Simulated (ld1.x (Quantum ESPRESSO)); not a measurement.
# Pseudopotential generation for copper: PAW, PBE, part 2 of 2

Do these settings give a usable potential? It is generated, then checked for transferability, scattering, ghosts and hardness.

ld1.x (Quantum ESPRESSO) 7.5; PBE, scalar-relativistic. Earlier steps stand in the parts before.

### 3 Transferability test

The input, Cu.test.in:

```
 &input
   title='Cu', zed=29., rel=1, dft='PBE', iswitch=2,
   config='[Ar] 3d10 4s0.5 4p0'
 /
 &test
   file_pseudo='Cu.UPF', nconf=8,
   configts(1)='3s2 3p6 3d10 4s0.5 4p0',
   configts(2)='3s2 3p6 3d10 4s1 4p0',
   configts(3)='3s2 3p6 3d10 4s0 4p0',
   configts(4)='3s2 3p6 3d9 4s0 4p0',
   configts(5)='3s2 3p6 3d9 4s2 4p0',
   configts(6)='3s2 3p6 3d9 4s1 4p0',
   configts(7)='3s2 3p6 3d8 4s0 4p0',
   configts(8)='3s2 3p6 3d9 4s1 4p1'
 /
```

Launch:

```bash
ld1.x < Cu.test.in > Cu.test.out
```

Cu.test.out, the pseudopotential blocks, each with the warnings that came before it:

```text
     ---------------------- Testing the pseudopotential ----------------------

     Cu
     scalar relativistic calculation

     atomic number is 29.00   valence charge is 19.00
     dft =SLA  PW   PBX  PBC   lsd =0 sic =0 latt =0  beta=0.20 tr2=1.0E-14
     mesh =1199 r(mesh) = 100.25372 xmin = -7.00 dx = 0.01250

     n l     nl             e AE (Ry)        e PS (Ry)    De AE-PS (Ry)
     1 0     3S   1( 2.00)       -8.73050       -8.73050       -0.00001
     2 1     3P   1( 6.00)       -5.60357       -5.60357        0.00000
     3 2     3D   1(10.00)       -0.67108       -0.67109        0.00001
     2 0     4S   1( 0.50)       -0.59517       -0.59516       -0.00000
     3 1     4P   1( 0.00)       -0.25132       -0.25132        0.00001

     eps = 3.3E-15  iter =  6

     Etot =   -3309.469123 Ry,   -1654.734561 Ha,  -45027.621283 eV
     Etotps =  -486.382894 Ry,    -243.191447 Ha,   -6617.576392 eV

     Ekin =     438.027214 Ry,     219.013607 Ha,    5959.663854 eV
     Encl =   -1137.115960 Ry,    -568.557980 Ha,  -15471.250796 eV
     Ehrt =     347.628805 Ry,     173.814403 Ha,    4729.730848 eV
     Ecxc =    -134.922953 Ry,     -67.461477 Ha,   -1835.720298 eV
     (Ecc =     -45.152916 Ry,     -22.576458 Ha,    -614.336715 eV)

     ---------------------- End of pseudopotential test ----------------------

     ---------------------- Testing the pseudopotential ----------------------

     Cu
     scalar relativistic calculation

     atomic number is 29.00   valence charge is 19.00
     dft =SLA  PW   PBX  PBC   lsd =0 sic =0 latt =0  beta=0.20 tr2=1.0E-14
     mesh =1199 r(mesh) = 100.25372 xmin = -7.00 dx = 0.01250

     n l     nl             e AE (Ry)        e PS (Ry)    De AE-PS (Ry)
     1 0     3S   1( 2.00)       -8.43051       -8.43218        0.00167
     2 1     3P   1( 6.00)       -5.30241       -5.30377        0.00136
     3 2     3D   1(10.00)       -0.37027       -0.37117        0.00090
     2 0     4S   1( 1.00)       -0.33878       -0.33827       -0.00051
     3 1     4P   1( 0.00)       -0.05121       -0.05122        0.00001

     eps = 1.5E-16  iter = 13

     Etot =   -3309.701531 Ry,   -1654.850765 Ha,  -45030.783357 eV
     Etotps =  -486.615189 Ry,    -243.307594 Ha,   -6620.736924 eV
     dEtot_ae =      -0.232408 Ry
     dEtot_ps =      -0.232295 Ry,   Delta E=      -0.000113 Ry

     Ekin =     437.765175 Ry,     218.882588 Ha,    5956.098635 eV
     Encl =   -1142.580536 Ry,    -571.290268 Ha,  -15545.600146 eV
     Ehrt =     353.258641 Ry,     176.629320 Ha,    4806.328662 eV
     Ecxc =    -135.058468 Ry,     -67.529234 Ha,   -1837.564075 eV
     (Ecc =     -45.152916 Ry,     -22.576458 Ha,    -614.336715 eV)

     ---------------------- End of pseudopotential test ----------------------

     ---------------------- Testing the pseudopotential ----------------------

     Cu
     scalar relativistic calculation

     atomic number is 29.00   valence charge is 19.00
     dft =SLA  PW   PBX  PBC   lsd =0 sic =0 latt =0  beta=0.20 tr2=1.0E-14
     mesh =1199 r(mesh) = 100.25372 xmin = -7.00 dx = 0.01250

     n l     nl             e AE (Ry)        e PS (Ry)    De AE-PS (Ry)
     1 0     3S   1( 2.00)       -9.06400       -9.06194       -0.00205
     2 1     3P   1( 6.00)       -5.93825       -5.93652       -0.00173
     3 2     3D   1(10.00)       -1.00387       -1.00274       -0.00113
     2 0     4S   1( 0.00)       -0.87409       -0.87488        0.00079
     3 1     4P   1( 0.00)       -0.48142       -0.48189        0.00047

     eps = 8.3E-16  iter = 10

     Etot =   -3309.102669 Ry,   -1654.551334 Ha,  -45022.635421 eV
     Etotps =  -486.016212 Ry,    -243.008106 Ha,   -6612.587432 eV
     dEtot_ae =       0.366454 Ry
     dEtot_ps =       0.366682 Ry,   Delta E=      -0.000228 Ry

     Ekin =     438.219528 Ry,     219.109764 Ha,    5962.280420 eV
     Encl =   -1130.994934 Ry,    -565.497467 Ha,  -15387.969989 eV
     Ehrt =     341.538517 Ry,     170.769258 Ha,    4646.868251 eV
     Ecxc =    -134.779323 Ry,     -67.389662 Ha,   -1833.766113 eV
     (Ecc =     -45.152916 Ry,     -22.576458 Ha,    -614.336715 eV)

     ---------------------- End of pseudopotential test ----------------------

     Warning: n=2, l=1 expected 0 nodes, found 1
     ---------------------- Testing the pseudopotential ----------------------

     Cu
     scalar relativistic calculation

     atomic number is 29.00   valence charge is 19.00
     dft =SLA  PW   PBX  PBC   lsd =0 sic =0 latt =0  beta=0.20 tr2=1.0E-14
     mesh =1199 r(mesh) = 100.25372 xmin = -7.00 dx = 0.01250

     n l     nl             e AE (Ry)        e PS (Ry)    De AE-PS (Ry)
     1 0     3S   1( 2.00)      -10.31083      -10.32498        0.01415  !
     2 1     3P   1( 6.00)       -7.17487       -7.18707        0.01219  !
     3 2     3D   1( 9.00)       -2.17762       -2.18814        0.01051  !
     2 0     4S   1( 0.00)       -1.64243       -1.64058       -0.00185
     3 1     4P   1( 0.00)       -1.12816       -1.13883        0.01067  !

     eps = 7.5E-15  iter = 17

     Etot =   -3307.534761 Ry,   -1653.767381 Ha,  -45001.302955 eV
     Etotps =  -484.445475 Ry,    -242.222738 Ha,   -6591.216471 eV
     dEtot_ae =       1.934361 Ry
     dEtot_ps =       1.937418 Ry,   Delta E=      -0.003057 Ry

     Ekin =     433.895390 Ry,     216.947695 Ha,    5903.447524 eV
     Encl =   -1104.605215 Ry,    -552.302608 Ha,  -15028.919581 eV
     Ehrt =     319.945876 Ry,     159.972938 Ha,    4353.085400 eV
     Ecxc =    -133.681526 Ry,     -66.840763 Ha,   -1818.829814 eV
     (Ecc =     -45.152916 Ry,     -22.576458 Ha,    -614.336715 eV)

     ---------------------- End of pseudopotential test ----------------------

     ---------------------- Testing the pseudopotential ----------------------

     Cu
     scalar relativistic calculation

     atomic number is 29.00   valence charge is 19.00
     dft =SLA  PW   PBX  PBC   lsd =0 sic =0 latt =0  beta=0.20 tr2=1.0E-14
     mesh =1199 r(mesh) = 100.25372 xmin = -7.00 dx = 0.01250

     n l     nl             e AE (Ry)        e PS (Ry)    De AE-PS (Ry)
     1 0     3S   1( 2.00)       -8.81962       -8.83909        0.01947  !
     2 1     3P   1( 6.00)       -5.68196       -5.69793        0.01598  !
     3 2     3D   1( 9.00)       -0.69958       -0.71336        0.01378  !
     2 0     4S   1( 2.00)       -0.42717       -0.42504       -0.00213
     3 1     4P   1( 0.00)       -0.08609       -0.08656        0.00047

     eps = 2.7E-15  iter = 22

     Etot =   -3309.556741 Ry,   -1654.778371 Ha,  -45028.813395 eV
     Etotps =  -486.463157 Ry,    -243.231579 Ha,   -6618.668436 eV
     dEtot_ae =      -0.087619 Ry
     dEtot_ps =      -0.080264 Ry,   Delta E=      -0.007355 Ry

     Ekin =     434.706183 Ry,     217.353092 Ha,    5914.478929 eV
     Encl =   -1133.219077 Ry,    -566.609539 Ha,  -15418.231006 eV
     Ehrt =     346.540150 Ry,     173.270075 Ha,    4714.918934 eV
     Ecxc =    -134.490413 Ry,     -67.245207 Ha,   -1829.835294 eV
     (Ecc =     -45.152916 Ry,     -22.576458 Ha,    -614.336715 eV)

     ---------------------- End of pseudopotential test ----------------------

     ---------------------- Testing the pseudopotential ----------------------

     Cu
     scalar relativistic calculation

     atomic number is 29.00   valence charge is 19.00
     dft =SLA  PW   PBX  PBC   lsd =0 sic =0 latt =0  beta=0.20 tr2=1.0E-14
     mesh =1199 r(mesh) = 100.25372 xmin = -7.00 dx = 0.01250

     n l     nl             e AE (Ry)        e PS (Ry)    De AE-PS (Ry)
     1 0     3S   1( 2.00)       -9.50984       -9.52676        0.01691  !
     2 1     3P   1( 6.00)       -6.37323       -6.38739        0.01416  !
     3 2     3D   1( 9.00)       -1.38593       -1.39808        0.01215  !
     2 0     4S   1( 1.00)       -0.99920       -0.99679       -0.00240
     3 1     4P   1( 0.00)       -0.56486       -0.56760        0.00274

     eps = 7.7E-15  iter = 14

     Etot =   -3308.850568 Ry,   -1654.425284 Ha,  -45019.205425 eV
     Etotps =  -485.759248 Ry,    -242.879624 Ha,   -6609.091264 eV
     dEtot_ae =       0.618554 Ry
     dEtot_ps =       0.623645 Ry,   Delta E=      -0.005091 Ry

     Ekin =     434.579427 Ry,     217.289713 Ha,    5912.754317 eV
     Encl =   -1120.129577 Ry,    -560.064789 Ha,  -15240.139285 eV
     Ehrt =     333.890804 Ry,     166.945402 Ha,    4542.815821 eV
     Ecxc =    -134.099902 Ry,     -67.049951 Ha,   -1824.522117 eV
     (Ecc =     -45.152916 Ry,     -22.576458 Ha,    -614.336715 eV)

     ---------------------- End of pseudopotential test ----------------------

     Warning: n=3, l=2 expected 0 nodes, found 1
     ---------------------- Testing the pseudopotential ----------------------

     Cu
     scalar relativistic calculation

     atomic number is 29.00   valence charge is 19.00
     dft =SLA  PW   PBX  PBC   lsd =0 sic =0 latt =0  beta=0.20 tr2=1.0E-14
     mesh =1199 r(mesh) = 100.25372 xmin = -7.00 dx = 0.01250

     n l     nl             e AE (Ry)        e PS (Ry)    De AE-PS (Ry)
     1 0     3S   1( 2.00)      -11.81043      -11.87580        0.06537  !
     2 1     3P   1( 6.00)       -8.65850       -8.71281        0.05431  !
     3 2     3D   1( 8.00)       -3.59499       -3.64983        0.05484  !
     2 0     4S   1( 0.00)       -2.53770       -2.53683       -0.00087
     3 1     4P   1( 0.00)       -1.91536       -1.99256        0.07720  !

     eps = 8.6E-15  iter = 14

     Etot =   -3304.666857 Ry,   -1652.333428 Ha,  -44962.283127 eV
     Etotps =  -481.548099 Ry,    -240.774049 Ha,   -6551.795655 eV
     dEtot_ae =       4.802266 Ry
     dEtot_ps =       4.834795 Ry,   Delta E=      -0.032529 Ry

     Ekin =     425.798651 Ry,     212.899325 Ha,    5793.285776 eV
     Encl =   -1070.033755 Ry,    -535.016877 Ha,  -14558.550896 eV
     Ehrt =     294.853237 Ry,     147.426619 Ha,    4011.682665 eV
     Ecxc =    -132.166232 Ry,     -66.083116 Ha,   -1798.213200 eV
     (Ecc =     -45.152916 Ry,     -22.576458 Ha,    -614.336715 eV)

     ---------------------- End of pseudopotential test ----------------------

     ---------------------- Testing the pseudopotential ----------------------

     Cu
     scalar relativistic calculation

     atomic number is 29.00   valence charge is 19.00
     dft =SLA  PW   PBX  PBC   lsd =0 sic =0 latt =0  beta=0.20 tr2=1.0E-14
     mesh =1199 r(mesh) = 100.25372 xmin = -7.00 dx = 0.01250

     n l     nl             e AE (Ry)        e PS (Ry)    De AE-PS (Ry)
     1 0     3S   1( 2.00)       -8.97493       -8.98566        0.01073  !
     2 1     3P   1( 6.00)       -5.83772       -5.84552        0.00780  !
     3 2     3D   1( 9.00)       -0.85163       -0.85834        0.00672  !
     2 0     4S   1( 1.00)       -0.52491       -0.52068       -0.00423
     3 1     4P   1( 1.00)       -0.15499       -0.15487       -0.00012

     eps = 3.2E-15  iter = 17

     Etot =   -3309.200967 Ry,   -1654.600483 Ha,  -45023.972836 eV
     Etotps =  -486.110590 Ry,    -243.055295 Ha,   -6613.871512 eV
     dEtot_ae =       0.268156 Ry
     dEtot_ps =       0.272304 Ry,   Delta E=      -0.004148 Ry

     Ekin =     434.764406 Ry,     217.382203 Ha,    5915.271090 eV
     Encl =   -1130.332468 Ry,    -565.166234 Ha,  -15378.956691 eV
     Ehrt =     343.840770 Ry,     171.920385 Ha,    4678.191997 eV
     Ecxc =    -134.383298 Ry,     -67.191649 Ha,   -1828.377909 eV
     (Ecc =     -45.152916 Ry,     -22.576458 Ha,    -614.336715 eV)

     ---------------------- End of pseudopotential test ----------------------
```

Excitation and ionisation energies from 3s2 3p6 3d10 4s0.5 4p0, with the error of the potential. A star marks tests that logged a warning.

| valence configuration | charge | ΔE all-electron (eV) | error AE − PS (meV) |
| --- | --- | --- | --- |
| 3s2 3p6 3d10 4s1 4p0 | 0 | -3.162 | -1.5 |
| 3s2 3p6 3d10 4s0 4p0 | +1 | 4.986 | -3.1 |
| 3s2 3p6 3d9 4s0 4p0 * | +2 | 26.318 | -42 |
| 3s2 3p6 3d9 4s2 4p0 | 0 | -1.192 | -100 |
| 3s2 3p6 3d9 4s1 4p0 | +1 | 8.416 | -69 |
| 3s2 3p6 3d8 4s0 4p0 * | +3 | 65.338 | -443 |
| 3s2 3p6 3d9 4s1 4p1 | 0 | 3.648 | -56 |

### 4 Scattering by logarithmic derivatives

Taken from the files of the generation run. The phase is arctan(r·u′/u) with u = r·R, unwrapped, with energies in Ry. A pole is an energy at which the radial function vanishes at the test radius. The pseudo phase is shifted by a multiple of π to meet the all-electron one at the reference energy. Levels narrower than the energy grid can be missing from the poles. Left out: p, where the overlap operator is not positive , so their phases aren't trusted. The last column is the largest difference on the grid between −1 and +1 Ry.

| channel | radius (bohr) | reference (Ry) | poles AE | poles PS | window around the reference with phases within 0.05 rad (Ry) | largest difference near zero (rad) |
| --- | --- | --- | --- | --- | --- | --- |
| s | 1.85 | -0.60 | -8.68 | -8.68 | the whole range | 0.000 |
| d | 1.85 | -0.67 | -0.23 | -0.23, 4.58 | below 2.1 | 0.002 |

Phases (rad) along the scan:

```csv
E (Ry),d AE,d PS,s AE,s PS
-11.00,1.409,1.406,1.387,1.387
-10.52,1.406,1.403,1.379,1.380
-10.04,1.402,1.399,1.370,1.370
-9.56,1.398,1.395,1.354,1.354
-9.08,1.393,1.390,1.305,1.305
-8.60,1.388,1.385,-1.655,-1.655
-8.12,1.383,1.380,-1.747,-1.747
-7.64,1.377,1.374,-1.768,-1.768
-7.16,1.371,1.367,-1.783,-1.783
-6.68,1.364,1.360,-1.795,-1.795
-6.20,1.356,1.352,-1.808,-1.808
-5.72,1.347,1.343,-1.822,-1.822
-5.24,1.337,1.333,-1.838,-1.838
-4.76,1.326,1.322,-1.856,-1.856
-4.28,1.312,1.308,-1.878,-1.878
-3.80,1.295,1.291,-1.904,-1.904
-3.32,1.274,1.270,-1.936,-1.936
-2.84,1.245,1.241,-1.977,-1.977
-2.36,1.204,1.200,-2.032,-2.032
-1.88,1.133,1.130,-2.109,-2.109
-1.40,0.971,0.967,-2.224,-2.224
-0.92,0.138,0.135,-2.408,-2.408
-0.44,-1.413,-1.413,-2.717,-2.717
0.04,-1.683,-1.683,-3.199,-3.199
0.52,-1.794,-1.794,-3.712,-3.712
1.00,-1.876,-1.877,-4.067,-4.067
1.48,-1.959,-1.967,-4.278,-4.278
1.96,-2.062,-2.094,-4.408,-4.408
2.44,-2.211,-2.330,-4.495,-4.495
2.92,-2.452,-2.924,-4.556,-4.556
3.40,-2.863,-3.935,-4.603,-4.603
3.88,-3.429,-4.437,-4.640,-4.640
4.36,-3.898,-4.649,-4.671,-4.670
4.84,-4.177,-4.772,-4.697,-4.697
```

### 5 Cutoff and ghost test in a Bessel basis

A separate test, outside the generator: the pseudo-atom's Hamiltonian at the reference potential is diagonalised in spherical Bessel functions j_l(qr) that vanish at 20 bohr, with q² up to the cutoff.

No cutoffs are read. The overlap operator is not positive in p (lowest eigenvalue -2.942), so the test is not defined there. The ghost test is not conclusive.

### 6 Outcome

What follows sums up all 2 parts.

```
                                                quantity                                                              value
                                                 cutoffs                                                     not determined
                                            bound ghosts                                                     not determined
                            largest test error (AE − PS)  -443 meV, for 3s2 3p6 3d8 4s0 4p0 (one of 2 tests with a warning)
largest phase difference near zero energy, channels read                                                          0.002 rad
         lowest eigenvalue of the overlap (Bessel basis)                                                         -2.942 (p)
               density cutoff estimated by the generator                                                             390 Ry
```

The overlap operator is not positive definite in p, so a plane-wave run would break down once the basis is large enough. The worst unpolarised test, 3s2 3p6 3d8 4s0 4p0, is off by 443 meV on 65.3 eV; by total energies transferability rates as poor. That test lies far up in energy; among those under 40 eV, nearer to bonding, the largest error is 100 meV. No cutoffs are read. Ghosts could not be judged. Near zero energy the phases of the channels with partial waves that could be evaluated agree within 0.002 rad. These are tests on the free atom; a crystal test is still owed.

The run behind this took 2.6 s (wall time) on one thread of Arm Neoverse N1. The machine was shared with other jobs.
